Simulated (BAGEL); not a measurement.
# A workflow on CH6FNSi (SMILES NC(F)[SiH3])

Wanted: the energy (HF/def2-SVP), then a single-point energy (NEVPT2(2,2)/def2-SVP), then the energy (CASPT2(2,2)/def2-SVP) of CH6FNSi. 

The calculation is run with BAGEL 1.2.2.

### 1 The system as given

CH6FNSi: 10 atoms, total charge 0, spin state singlet. As SMILES, `NC(F)[SiH3]`. The N1–C2 distance was set to 2.667 Å, away from the relaxed value. At this shape a bond of the SMILES string is far longer than usual.

Bond lengths: C2–F3 1.424 Å, C2–Si4 1.905 Å, N1–H5 1.010 Å, N1–H6 1.011 Å, C2–H7 1.095 Å, Si4–H8 1.488 Å, Si4–H9 1.485 Å, Si4–H10 1.484 Å. Angles: F3–C2–Si4 107.5°, F3–C2–H7 104.9°, Si4–C2–H7 111.0°, C2–Si4–H8 108.0°, C2–Si4–H9 109.4°, C2–Si4–H10 110.0°, H8–Si4–H9 109.6°, H8–Si4–H10 110.0°, H9–Si4–H10 109.9°, H5–N1–H6 110.1°.

### 2 A single-point energy at HF/def2-SVP (density fitting with svp-jkfit) (run 1)

input.json reads:

```json
{ "bagel" : [

{
  "title" : "molecule",
  "basis" : "svp",
  "df_basis" : "svp-jkfit",
  "geometry" : [
    { "atom" : "N", "xyz" : [    -3.32143744,     3.15798747,    -2.08864626 ] },
    { "atom" : "C", "xyz" : [     0.86077025,     0.90423395,    -0.40685803 ] },
    { "atom" : "F", "xyz" : [     2.47516328,     0.07407726,    -2.39296019 ] },
    { "atom" : "Si", "xyz" : [     0.08220309,    -1.96569311,     1.62270782 ] },
    { "atom" : "H", "xyz" : [    -4.46528866,     1.99769563,    -3.08377603 ] },
    { "atom" : "H", "xyz" : [    -2.98941256,     4.75915241,    -3.07697302 ] },
    { "atom" : "H", "xyz" : [     1.98591318,     2.27938765,     0.65271140 ] },
    { "atom" : "H", "xyz" : [    -1.78068893,    -3.53775628,     0.22223179 ] },
    { "atom" : "H", "xyz" : [    -1.04142807,    -1.11267074,     4.04854925 ] },
    { "atom" : "H", "xyz" : [     2.40788903,    -3.45045093,     2.11857196 ] }
  ]
},

{ "title" : "hf" },

{ "title" : "print", "file" : "orbitals.molden", "orbitals" : true }

]}
```

Launch:

```sh
$ BAGEL_NUM_THREADS=1 BAGEL input.json > input.out
```

Log:

```text
* using 1 threads per process

  ===============================================================
  ===============================================================

  *** Geometry ***

  { "atom" : "N", "xyz" : [     -3.321437,      3.157987,     -2.088646 ] },
  { "atom" : "C", "xyz" : [      0.860770,      0.904234,     -0.406858 ] },
  { "atom" : "F", "xyz" : [      2.475163,      0.074077,     -2.392960 ] },
  { "atom" : "Si", "xyz" : [      0.082203,     -1.965693,      1.622708 ] },
  { "atom" : "H", "xyz" : [     -4.465289,      1.997696,     -3.083776 ] },
  { "atom" : "H", "xyz" : [     -2.989413,      4.759152,     -3.076973 ] },
  { "atom" : "H", "xyz" : [      1.985913,      2.279388,      0.652711 ] },
  { "atom" : "H", "xyz" : [     -1.780689,     -3.537756,      0.222232 ] },
  { "atom" : "H", "xyz" : [     -1.041428,     -1.112671,      4.048549 ] },
  { "atom" : "H", "xyz" : [      2.407889,     -3.450451,      2.118572 ] },

  Number of auxiliary basis functions:      465

  Since a DF basis is specified, we compute 2- and 3-index integrals:
    o Being stored without compression. Storage requirement is 0.030 GB

  Number of basis functions:       90
  Number of electrons      :       42

    * METHOD: MOLECULE                             0.19

  *** RHF ***

  === Nuclear Repulsion ===
   151.9032461852

      * DIIS with orbital gradients will be used.

  === RHF iteration (svp) ===
      0       -483.30815991          0.02304729           0.05
      1       -483.20886361          0.02842464           0.05
      2       -483.68071357          0.00359674           0.05
      3       -483.69236637          0.00175512           0.05
      4       -483.69522965          0.00062857           0.05
      5       -483.69571169          0.00034707           0.05
      6       -483.69585369          0.00015179           0.05
      7       -483.69590134          0.00005415           0.05
      8       -483.69591052          0.00002499           0.05
      9       -483.69591196          0.00001628           0.05
     10       -483.69591351          0.00000892           0.05
     11       -483.69591378          0.00000254           0.05
     12       -483.69591381          0.00000098           0.05
     13       -483.69591381          0.00000034           0.05
     14       -483.69591381          0.00000014           0.05
     15       -483.69591381          0.00000006           0.05
     16       -483.69591381          0.00000003           0.05
     17       -483.69591381          0.00000002           0.06
     18       -483.69591381          0.00000001           0.05
     19       -483.69591381          0.00000001           0.05
    * SCF iteration converged.

    * Permanent dipole moment:
           (   -0.117829,     0.105619,    -0.328023) a.u.

    * METHOD: HF                                   1.21

    * METHOD: PRINT                                0.01

  ===============================================================
```

It took 1.6 s on 1 thread of Arm Neoverse V2, shared host; peak memory 0.15 GiB.

### 3 A single-point energy at NEVPT2(2,2)/def2-SVP (density fitting with svp-jkfit) (run 2)

nevpt2.json reads:

```json
{ "bagel": [

{
  "title": "molecule",
  "basis": "svp",
  "df_basis": "svp-jkfit",
  "angstrom": false,
  "geometry": [
    { "atom": "N", "xyz": [ -3.32143744,  3.15798747, -2.08864626 ] },
    { "atom": "C", "xyz": [  0.86077025,  0.90423395, -0.40685803 ] },
    { "atom": "F", "xyz": [  2.47516328,  0.07407726, -2.39296019 ] },
    { "atom": "Si", "xyz": [  0.08220309, -1.96569311,  1.62270782 ] },
    { "atom": "H", "xyz": [ -4.46528866,  1.99769563, -3.08377603 ] },
    { "atom": "H", "xyz": [ -2.98941256,  4.75915241, -3.07697302 ] },
    { "atom": "H", "xyz": [  1.98591318,  2.27938765,  0.65271140 ] },
    { "atom": "H", "xyz": [ -1.78068893, -3.53775628,  0.22223179 ] },
    { "atom": "H", "xyz": [ -1.04142807, -1.11267074,  4.04854925 ] },
    { "atom": "H", "xyz": [  2.40788903, -3.45045093,  2.11857196 ] }
  ]
},
{ "title": "hf" },
{ "title": "nevpt2", "nstate": 1, "nact": 2, "nclosed": 20, "active": [21, 22], "maxiter": 200, "natocc": true, "ncore": 8 },
{ "title": "print", "file": "orbitals.molden", "orbitals": true }

]}
```

Launch:

```sh
$ BAGEL_NUM_THREADS=1 BAGEL nevpt2.json > nevpt2.out
```

Log:

```text
* using 1 threads per process

  ===============================================================
  ===============================================================

  *** Geometry ***

  { "atom" : "N", "xyz" : [     -3.321437,      3.157987,     -2.088646 ] },
  { "atom" : "C", "xyz" : [      0.860770,      0.904234,     -0.406858 ] },
  { "atom" : "F", "xyz" : [      2.475163,      0.074077,     -2.392960 ] },
  { "atom" : "Si", "xyz" : [      0.082203,     -1.965693,      1.622708 ] },
  { "atom" : "H", "xyz" : [     -4.465289,      1.997696,     -3.083776 ] },
  { "atom" : "H", "xyz" : [     -2.989413,      4.759152,     -3.076973 ] },
  { "atom" : "H", "xyz" : [      1.985913,      2.279388,      0.652711 ] },
  { "atom" : "H", "xyz" : [     -1.780689,     -3.537756,      0.222232 ] },
  { "atom" : "H", "xyz" : [     -1.041428,     -1.112671,      4.048549 ] },
  { "atom" : "H", "xyz" : [      2.407889,     -3.450451,      2.118572 ] },

  Number of auxiliary basis functions:      465

  Since a DF basis is specified, we compute 2- and 3-index integrals:
    o Being stored without compression. Storage requirement is 0.030 GB

  Number of basis functions:       90
  Number of electrons      :       42

    * METHOD: MOLECULE                             0.19

  *** RHF ***

  === Nuclear Repulsion ===
   151.9032461852

      * DIIS with orbital gradients will be used.

  === RHF iteration (svp) ===
      0       -483.30815991          0.02304729           0.05
      1       -483.20886361          0.02842464           0.05
      2       -483.68071357          0.00359674           0.05
      3       -483.69236637          0.00175512           0.05
      4       -483.69522965          0.00062857           0.05
      5       -483.69571169          0.00034707           0.05
      6       -483.69585369          0.00015179           0.05
      7       -483.69590134          0.00005415           0.05
      8       -483.69591052          0.00002499           0.05
      9       -483.69591196          0.00001628           0.05
     10       -483.69591351          0.00000892           0.05
     11       -483.69591378          0.00000254           0.05
     12       -483.69591381          0.00000098           0.05
     13       -483.69591381          0.00000034           0.05
     14       -483.69591381          0.00000014           0.05
     15       -483.69591381          0.00000006           0.05
     16       -483.69591381          0.00000003           0.05
     17       -483.69591381          0.00000002           0.05
     18       -483.69591381          0.00000001           0.05
     19       -483.69591381          0.00000001           0.05
    * SCF iteration converged.

    * Permanent dipole moment:
           (   -0.117829,     0.105619,    -0.328023) a.u.

    * METHOD: HF                                   1.21

    * freezing 8 orbitals
  ---------------------------
      CASSCF calculation
  ---------------------------

    ==== Active orbitals : =====
         Orbital 21
         Orbital 22
    ============================

    * nstate   :      1
    * nclosed  :     20
    * nact     :      2
    * nvirt    :     68
  === CASSCF iteration (svp) ===

    * Using the second-order algorithm

      0  0      -483.76408984     7.25e-03      0.02

      1  0      -483.79955699     1.42e-03      0.33

      2  0      -483.80077314     4.46e-04      0.35

      3  0      -483.80088992     1.68e-04      0.33

      4  0      -483.80090663     6.42e-05      0.34

      5  0      -483.80090908     2.46e-05      0.33

      6  0      -483.80090944     9.43e-06      0.34

      7  0      -483.80090949     3.62e-06      0.34

      8  0      -483.80090950     1.39e-06      0.34

      9  0      -483.80090950     5.34e-07      0.33

     10  0      -483.80090950     2.05e-07      0.32

     11  0      -483.80090950     7.88e-08      0.32

     12  0      -483.80090950     3.03e-08      0.31

     13  0      -483.80090950     1.16e-08      0.27

     14  0      -483.80090950     4.46e-09      0.26

    * Second-order optimization converged. *

     guess   0:   closed 1.                   open ..

  === FCI iteration ===

      0  0      -483.67648072     1.01e-01      0.00
      1  0      -483.79723685     1.93e-02      0.00
      2  0 *    -483.80090950     8.91e-16      0.00

     * ci vector, state   0, <S^2> = 0.0000
       2.     0.8501891462
       .2    -0.5264773649

  === DF-NEVPT2 calculation ===

    * 3-index integral transformation done
    * assembly done

      NEVPT2 correlation energy:   -0.5537135766      0.19

          (+0)     -0.4529640281
          (+0)'    -0.0187060984
          (+1)     -0.0217227027
          (+1)'    -0.0000000000
          (+2)     -0.0003013470
          (-1)     -0.0594316998
          (-1)'     0.0000000000
          (-2)     -0.0005877006

      NEVPT2 total energy:       -484.3546230783

    * METHOD: NEVPT2                               4.96

    * METHOD: PRINT                                0.01

  ===============================================================
```

It took 6.6 s on 1 thread of Arm Neoverse V2, shared host; peak memory 0.15 GiB.

### 4 A single-point energy at CASPT2(2,2)/def2-SVP (density fitting with svp-jkfit) (run 3)

input.json reads:

```json
{ "bagel" : [

{
  "title" : "molecule",
  "basis" : "svp",
  "df_basis" : "svp-jkfit",
  "angstrom" : "false",
  "geometry" : [
    { "atom" : "N", "xyz" : [ -3.32143744,  3.15798747, -2.08864626 ] },
    { "atom" : "C", "xyz" : [  0.86077025,  0.90423395, -0.40685803 ] },
    { "atom" : "F", "xyz" : [  2.47516328,  0.07407726, -2.39296019 ] },
    { "atom" : "Si", "xyz" : [  0.08220309, -1.96569311,  1.62270782 ] },
    { "atom" : "H", "xyz" : [ -4.46528866,  1.99769563, -3.08377603 ] },
    { "atom" : "H", "xyz" : [ -2.98941256,  4.75915241, -3.07697302 ] },
    { "atom" : "H", "xyz" : [  1.98591318,  2.27938765,  0.65271140 ] },
    { "atom" : "H", "xyz" : [ -1.78068893, -3.53775628,  0.22223179 ] },
    { "atom" : "H", "xyz" : [ -1.04142807, -1.11267074,  4.04854925 ] },
    { "atom" : "H", "xyz" : [  2.40788903, -3.45045093,  2.11857196 ] }
  ]
},
{ "title" : "hf" },
{ "title" : "casscf", "nstate" : 1, "nact" : 2, "nclosed" : 20, "active" : [21, 22], "maxiter" : 200, "natocc" : "true" },
{ "title" : "print", "file" : "orbitals.molden", "orbitals" : "true" },
{ "title" : "smith", "method" : "caspt2", "ms" : "true", "xms" : "true", "sssr" : "true", "shift" : 0.2, "shift_imag" : "true", "ncore" : 8 }

]}
```

Launch:

```sh
$ BAGEL_NUM_THREADS=1 BAGEL input.json > input.out
```

Log:

```text
* using 1 threads per process

  ===============================================================
  ===============================================================

  *** Geometry ***

  { "atom" : "N", "xyz" : [     -3.321437,      3.157987,     -2.088646 ] },
  { "atom" : "C", "xyz" : [      0.860770,      0.904234,     -0.406858 ] },
  { "atom" : "F", "xyz" : [      2.475163,      0.074077,     -2.392960 ] },
  { "atom" : "Si", "xyz" : [      0.082203,     -1.965693,      1.622708 ] },
  { "atom" : "H", "xyz" : [     -4.465289,      1.997696,     -3.083776 ] },
  { "atom" : "H", "xyz" : [     -2.989413,      4.759152,     -3.076973 ] },
  { "atom" : "H", "xyz" : [      1.985913,      2.279388,      0.652711 ] },
  { "atom" : "H", "xyz" : [     -1.780689,     -3.537756,      0.222232 ] },
  { "atom" : "H", "xyz" : [     -1.041428,     -1.112671,      4.048549 ] },
  { "atom" : "H", "xyz" : [      2.407889,     -3.450451,      2.118572 ] },

  Number of auxiliary basis functions:      465

  Since a DF basis is specified, we compute 2- and 3-index integrals:
    o Being stored without compression. Storage requirement is 0.030 GB

  Number of basis functions:       90
  Number of electrons      :       42

    * METHOD: MOLECULE                             0.19

  *** RHF ***

  === Nuclear Repulsion ===
   151.9032461852

      * DIIS with orbital gradients will be used.

  === RHF iteration (svp) ===
      0       -483.30815991          0.02304729           0.05
      1       -483.20886361          0.02842464           0.05
      2       -483.68071357          0.00359674           0.05
      3       -483.69236637          0.00175512           0.05
      4       -483.69522965          0.00062857           0.05
      5       -483.69571169          0.00034707           0.05
      6       -483.69585369          0.00015179           0.05
      7       -483.69590134          0.00005415           0.05
      8       -483.69591052          0.00002499           0.05
      9       -483.69591196          0.00001628           0.05
     10       -483.69591351          0.00000892           0.05
     11       -483.69591378          0.00000254           0.05
     12       -483.69591381          0.00000098           0.06
     13       -483.69591381          0.00000034           0.05
     14       -483.69591381          0.00000014           0.05
     15       -483.69591381          0.00000006           0.05
     16       -483.69591381          0.00000003           0.05
     17       -483.69591381          0.00000002           0.05
     18       -483.69591381          0.00000001           0.06
     19       -483.69591381          0.00000001           0.05
    * SCF iteration converged.

    * Permanent dipole moment:
           (   -0.117829,     0.105619,    -0.328023) a.u.

    * METHOD: HF                                   1.21

  ---------------------------
      CASSCF calculation
  ---------------------------

    ==== Active orbitals : =====
         Orbital 21
         Orbital 22
    ============================

    * nstate   :      1
    * nclosed  :     20
    * nact     :      2
    * nvirt    :     68
  === CASSCF iteration (svp) ===

    * Using the second-order algorithm

      0  0      -483.76408984     7.25e-03      0.02

      1  0      -483.79955699     1.42e-03      0.34

      2  0      -483.80077314     4.46e-04      0.34

      3  0      -483.80088992     1.68e-04      0.34

      4  0      -483.80090663     6.42e-05      0.32

      5  0      -483.80090908     2.46e-05      0.34

      6  0      -483.80090944     9.43e-06      0.33

      7  0      -483.80090949     3.62e-06      0.34

      8  0      -483.80090950     1.39e-06      0.32

      9  0      -483.80090950     5.34e-07      0.34

     10  0      -483.80090950     2.05e-07      0.32

     11  0      -483.80090950     7.88e-08      0.32

     12  0      -483.80090950     3.03e-08      0.29

     13  0      -483.80090950     1.16e-08      0.28

     14  0      -483.80090950     4.46e-09      0.26

    * Second-order optimization converged. *

     guess   0:   closed 1.                   open ..

  === FCI iteration ===

      0  0      -483.67648072     1.01e-01      0.00
      1  0      -483.79723685     1.93e-02      0.00
      2  0 *    -483.80090950     8.91e-16      0.00

     * ci vector, state   0, <S^2> = 0.0000
       2.     0.8501891462
       .2    -0.5264773649

    * METHOD: CASSCF                               4.64

    * METHOD: PRINT                                0.01

  === SMITH program ===

    * freezing 8 orbitals

    * Approximate memory requirement for SMITH calulation per MPI process:
      o Storage requirement for T-amplitude, lambda, and residual is 0.03 GB
      o Storage requirement for MO integrals is 0.01 GB
    * Calculating and saving rdm4f

    * Zeroth order energy : state  0       -0.3879709522

    * CASPT2 iteration is performed using orthogonal basis

      -------------------------------------------  CASPT2 iteration  ---------------------------------------------------
       #      aibj      arbs      arbi      airj      risj      airs      arst      rist         Etot      error   time
      ------------------------------------------------------------------------------------------------------------------

       0  -0.45145  -0.00077  -0.06435  -0.02401  -0.00047  -0.01925  -0.00000  -0.00000   -0.5603027  0.0006462   0.10
       1  -0.45148  -0.00077  -0.06442  -0.02404  -0.00048  -0.01937  -0.00000  -0.00000   -0.5605585  0.0000639   0.08
       2  -0.45148  -0.00077  -0.06442  -0.02404  -0.00048  -0.01937  -0.00000  -0.00000   -0.5605614  0.0000080   0.09
       3  -0.45148  -0.00077  -0.06442  -0.02404  -0.00048  -0.01937  -0.00000  -0.00000   -0.5605615  0.0000012   0.09
       4  -0.45148  -0.00077  -0.06442  -0.02404  -0.00048  -0.01937   0.00000  -0.00000   -0.5605615  0.0000001   0.09

      ------------------------------------------------------------------------------------------------------------------

    * CASPT2 energy : state  0     -484.3641645310
        w/o shift correction       -484.3614709865
        reference weight              0.8526112194

    * METHOD: SMITH                                0.66

  ===============================================================
```

It took 6.9 s on 1 thread of Arm Neoverse V2, shared host; peak memory 0.22 GiB.

### 5 Summary of results

```
                                 quantity          value
         run 1, HF/def2-SVP: total energy  -483.69591 Eh
        run 1, HF/def2-SVP: dipole moment         0.93 D
          run 1, HF/def2-SVP: HOMO energy       -8.66 eV
          run 1, HF/def2-SVP: LUMO energy        0.15 eV
        run 1, HF/def2-SVP: HOMO–LUMO gap        8.81 eV
run 2, NEVPT2(2,2)/def2-SVP: total energy  -484.35462 Eh
run 3, CASPT2(2,2)/def2-SVP: total energy  -484.36416 Eh
```

In words: One bond (run 1, HF/def2-SVP) is far stretched, which a spin-restricted single reference describes badly; a broken-symmetry solution may lie lower.
